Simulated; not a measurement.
**The La atom under BLYP: one spin start**

Method: DFT BLYP, plane waves (420 eV) with PAW, scalar-relativistic; PAW files made under PBE, frozen cores solved again for the functional.

### Step 1. Starting point

A box of 14.0 × 14.4 × 14.8 Å, with unequal sides, keeps the periodic images far apart.

As a file:

```
CELL_PARAMETERS angstrom
14.00000 0.00000 0.00000
0.00000 14.40000 0.00000
0.00000 0.00000 14.80000
ATOMIC_POSITIONS crystal
La 0.50000 0.50000 0.50000
```

### Step 2. Start with 1 unpaired electron

File input.yaml:

```yaml
crystal:
  lattice:
    - [14.0, 0.0, 0.0]
    - [0.0, 14.4, 0.0]
    - [0.0, 0.0, 14.8]
  atoms:
    - { symbol: La, position: [0.5, 0.5, 0.5], spin: 1.0 }
  symmetry: { detect: false, time_reversal: true }
hamiltonian:
  xc: blyp
  pseudopotentials:
    kind: paw
    paw:
      La: "pseudopotentials/La.paw"
basis:
  ecutwfc: 420
  fft_grid_basis: typed
kpoints:
  mp_grid: { grid: [1, 1, 1], shift: [0, 0, 0] }
magnetization:
  spin_polarized: true
scf:
  occupations: { method: fermi_dirac, width: 0.01 }
```

Q: Estimate wall time and peak memory on 2 threads of an x86-64 CPU, shared host.

About 4.8 min, with a peak of 1.7 GiB.
